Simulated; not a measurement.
Born–Oppenheimer molecular dynamics of a periodic cell of 23 atoms, Li7B8C8 (host LiBC, host structure P6_3/mmc, one Li atom removed), cell charge -1. It goes on from the last frame of an earlier run, with new velocities.

These are results of DFT PBE-D3(BJ), scalar-relativistic, plane waves, PAW, not measurements. Settings: accuracy low, cutoff 420 eV, k mesh 2x2x2, fermi-dirac smearing 0.05 eV, no spin polarisation.

```yaml
ensemble: NVT, Nosé–Hoover chain
time_step: 1 fs
steps_asked: 380
set_temperature: 910 K
thermostat: time constant 100 fs, chain length 5
seed: 466982
```

Frames 1 fs apart, positions in Å.

Velocities at 10.0 fs (Å/ps):

```
Li -2.31 11.34 10.44
Li -7.89 0.24 5.35
B -12.61 -0.32 -8.87
B 15.86 -6.69 4.54
C 7.92 -2.45 -8.51
C -3.18 -5.43 -0.78
Li -6.02 18.36 -14.37
B -4.32 3.07 8.38
B 1.30 -3.35 3.98
C -3.39 -1.72 -5.51
C -2.62 2.21 -0.86
Li -7.43 20.13 15.01
Li -5.96 9.71 12.20
B -2.90 -4.56 2.11
B 3.94 -9.27 2.85
C -6.14 -4.17 1.58
C -4.83 -5.19 -0.42
Li 7.53 9.63 -11.88
Li -18.57 17.24 4.36
B 2.31 -1.89 -11.34
B 5.28 -4.73 -5.15
C 11.70 -7.81 9.52
C 16.06 -0.54 -4.08
```

```xyz
23
Lattice="-2.7926 -4.8369 0.0000 4.1889 -2.4184 0.0000 0.0000 0.0000 7.1135" Properties=species:S:1:pos:R:3 time_fs=10.0 energy_less_start_eV=0.422 T=762
Li -0.295 -4.661 -0.021
Li 0.306 -5.009 3.758
B -0.119 -3.187 1.689
B 1.572 -4.108 5.376
C 0.038 -3.369 5.298
C 1.346 -4.027 1.784
Li -1.445 -2.478 3.494
B 2.693 -3.102 1.796
B 0.021 -1.764 5.332
C 2.919 -3.241 5.361
C 0.014 -1.523 1.817
Li 1.137 -2.325 0.113
Li 1.373 -2.443 3.496
B 1.362 -0.767 1.763
B 2.902 -1.646 5.284
C 1.464 -0.929 5.459
C 2.672 -1.457 1.822
Li -0.001 0.215 -0.050
Li -0.085 -0.049 3.600
B 1.376 -5.558 1.663
B -1.331 -4.092 5.344
C 1.546 -5.715 5.280
C -1.475 -3.991 1.724
23
Lattice="-2.7926 -4.8369 0.0000 4.1889 -2.4184 0.0000 0.0000 0.0000 7.1135" Properties=species:S:1:pos:R:3 time_fs=11.0 energy_less_start_eV=0.517 T=729
Li -0.297 -4.650 -0.010
Li 0.298 -5.008 3.763
B -0.131 -3.187 1.681
B 1.587 -4.115 5.380
C 0.047 -3.371 5.289
C 1.342 -4.031 1.783
Li -1.451 -2.460 3.480
B 2.690 -3.099 1.804
B 0.023 -1.767 5.336
C 2.915 -3.243 5.356
C 0.010 -1.521 1.816
Li 1.129 -2.305 0.128
Li 1.367 -2.433 3.508
B 1.358 -0.771 1.766
B 2.905 -1.656 5.288
C 1.458 -0.933 5.460
C 2.668 -1.464 1.822
Li 0.007 0.225 -0.061
Li -0.103 -0.032 3.604
B 1.377 -5.560 1.652
B -1.325 -4.098 5.339
C 1.557 -5.722 5.289
C -1.459 -3.992 1.720
23
Lattice="-2.7926 -4.8369 0.0000 4.1889 -2.4184 0.0000 0.0000 0.0000 7.1135" Properties=species:S:1:pos:R:3 time_fs=12.0 energy_less_start_eV=0.591 T=703
Li -0.297 -4.640 0.001
Li 0.288 -5.006 3.767
B -0.142 -3.187 1.674
B 1.601 -4.121 5.385
C 0.057 -3.372 5.281
C 1.339 -4.034 1.782
Li -1.456 -2.442 3.465
B 2.687 -3.098 1.812
B 0.026 -1.769 5.340
C 2.911 -3.247 5.349
C 0.004 -1.520 1.815
Li 1.123 -2.285 0.142
Li 1.361 -2.423 3.521
B 1.353 -0.773 1.769
B 2.909 -1.666 5.293
C 1.452 -0.937 5.460
C 2.667 -1.472 1.821
Li 0.014 0.233 -0.073
Li -0.121 -0.015 3.608
B 1.379 -5.563 1.642
B -1.319 -4.105 5.333
C 1.567 -5.729 5.298
C -1.443 -3.992 1.715
23
Lattice="-2.7926 -4.8369 0.0000 4.1889 -2.4184 0.0000 0.0000 0.0000 7.1135" Properties=species:S:1:pos:R:3 time_fs=13.0 energy_less_start_eV=0.643 T=684
Li -0.296 -4.630 0.012
Li 0.277 -5.003 3.770
B -0.151 -3.186 1.669
B 1.613 -4.126 5.388
C 0.068 -3.373 5.273
C 1.336 -4.034 1.780
Li -1.460 -2.423 3.451
B 2.685 -3.097 1.819
B 0.029 -1.770 5.345
C 2.907 -3.251 5.343
C -0.004 -1.520 1.814
Li 1.118 -2.266 0.156
Li 1.354 -2.413 3.534
B 1.347 -0.773 1.772
B 2.912 -1.676 5.299
C 1.446 -0.939 5.460
C 2.669 -1.483 1.819
Li 0.020 0.241 -0.084
Li -0.137 0.002 3.611
B 1.379 -5.566 1.634
B -1.313 -4.113 5.326
C 1.575 -5.735 5.307
C -1.429 -3.991 1.710
23
Lattice="-2.7926 -4.8369 0.0000 4.1889 -2.4184 0.0000 0.0000 0.0000 7.1135" Properties=species:S:1:pos:R:3 time_fs=14.0 energy_less_start_eV=0.675 T=673
Li -0.294 -4.620 0.023
Li 0.265 -5.000 3.772
B -0.158 -3.184 1.665
B 1.624 -4.131 5.392
C 0.080 -3.373 5.266
C 1.332 -4.032 1.778
Li -1.464 -2.405 3.436
B 2.683 -3.098 1.825
B 0.034 -1.770 5.350
C 2.902 -3.256 5.336
C -0.014 -1.520 1.813
Li 1.114 -2.248 0.169
Li 1.347 -2.403 3.546
B 1.341 -0.771 1.777
B 2.914 -1.687 5.307
C 1.440 -0.942 5.458
C 2.672 -1.495 1.817
Li 0.027 0.248 -0.095
Li -0.153 0.017 3.614
B 1.379 -5.570 1.627
B -1.306 -4.123 5.319
C 1.582 -5.740 5.316
C -1.416 -3.991 1.704
23
Lattice="-2.7926 -4.8369 0.0000 4.1889 -2.4184 0.0000 0.0000 0.0000 7.1135" Properties=species:S:1:pos:R:3 time_fs=15.0 energy_less_start_eV=0.689 T=669
Li -0.291 -4.612 0.034
Li 0.252 -4.995 3.774
B -0.163 -3.182 1.664
B 1.633 -4.136 5.395
C 0.092 -3.373 5.259
C 1.329 -4.029 1.776
Li -1.467 -2.388 3.421
B 2.683 -3.100 1.831
B 0.039 -1.770 5.354
C 2.898 -3.262 5.329
C -0.026 -1.521 1.812
Li 1.110 -2.230 0.182
Li 1.339 -2.394 3.559
B 1.333 -0.767 1.782
B 2.915 -1.697 5.316
C 1.436 -0.944 5.456
C 2.677 -1.508 1.814
Li 0.033 0.253 -0.105
Li -0.167 0.033 3.616
B 1.378 -5.574 1.621
B -1.299 -4.134 5.312
C 1.588 -5.745 5.324
C -1.405 -3.991 1.698
23
Lattice="-2.7926 -4.8369 0.0000 4.1889 -2.4184 0.0000 0.0000 0.0000 7.1135" Properties=species:S:1:pos:R:3 time_fs=16.0 energy_less_start_eV=0.686 T=670
Li -0.286 -4.604 0.045
Li 0.239 -4.989 3.775
B -0.164 -3.178 1.664
B 1.639 -4.141 5.397
C 0.106 -3.372 5.252
C 1.325 -4.024 1.773
Li -1.469 -2.370 3.406
B 2.683 -3.103 1.835
B 0.045 -1.769 5.359
C 2.895 -3.268 5.321
C -0.040 -1.522 1.811
Li 1.108 -2.213 0.194
Li 1.332 -2.384 3.572
B 1.326 -0.763 1.787
B 2.916 -1.707 5.327
C 1.432 -0.945 5.453
C 2.684 -1.523 1.811
Li 0.038 0.258 -0.115
Li -0.181 0.047 3.617
B 1.376 -5.579 1.617
B -1.292 -4.146 5.305
C 1.591 -5.749 5.332
C -1.397 -3.990 1.692
23
Lattice="-2.7926 -4.8369 0.0000 4.1889 -2.4184 0.0000 0.0000 0.0000 7.1135" Properties=species:S:1:pos:R:3 time_fs=17.0 energy_less_start_eV=0.671 T=675
Li -0.281 -4.596 0.056
Li 0.224 -4.982 3.775
B -0.164 -3.174 1.665
B 1.643 -4.145 5.399
C 0.120 -3.371 5.246
C 1.321 -4.017 1.770
Li -1.471 -2.354 3.392
B 2.684 -3.108 1.839
B 0.052 -1.768 5.363
C 2.893 -3.276 5.314
C -0.056 -1.524 1.811
Li 1.107 -2.196 0.205
Li 1.324 -2.375 3.585
B 1.319 -0.757 1.793
B 2.916 -1.716 5.338
C 1.430 -0.946 5.450
C 2.692 -1.538 1.808
Li 0.044 0.262 -0.124
Li -0.193 0.061 3.618
B 1.374 -5.584 1.614
B -1.284 -4.159 5.297
C 1.594 -5.752 5.338
C -1.391 -3.990 1.686
23
Lattice="-2.7926 -4.8369 0.0000 4.1889 -2.4184 0.0000 0.0000 0.0000 7.1135" Properties=species:S:1:pos:R:3 time_fs=18.0 energy_less_start_eV=0.648 T=683
Li -0.273 -4.590 0.066
Li 0.209 -4.975 3.774
B -0.160 -3.168 1.669
B 1.645 -4.149 5.401
C 0.134 -3.371 5.241
C 1.317 -4.009 1.767
Li -1.472 -2.337 3.378
B 2.686 -3.114 1.841
B 0.059 -1.766 5.367
C 2.891 -3.284 5.306
C -0.073 -1.525 1.810
Li 1.107 -2.181 0.216
Li 1.316 -2.366 3.598
B 1.312 -0.751 1.799
B 2.915 -1.725 5.350
C 1.429 -0.946 5.446
C 2.700 -1.553 1.804
Li 0.049 0.265 -0.133
Li -0.204 0.074 3.618
B 1.372 -5.588 1.613
B -1.275 -4.171 5.289
C 1.595 -5.755 5.345
C -1.389 -3.991 1.679
```

Of the whole run (380 fs, mean temperature of the second half 929 K): The conserved energy stayed within 0.35 meV per atom of its start (net change 0.12 meV per atom), so the integration is sound. A run of 0.38 ps of so small a system gives no equilibrium averages. Limits of this set-up: coarse k mesh, low accuracy level, charged cell in a uniform background, uncorrected.

Time of the run: 17 min on 1 thread of Arm Neoverse V2 (shared host), peak memory 0.5 GiB.
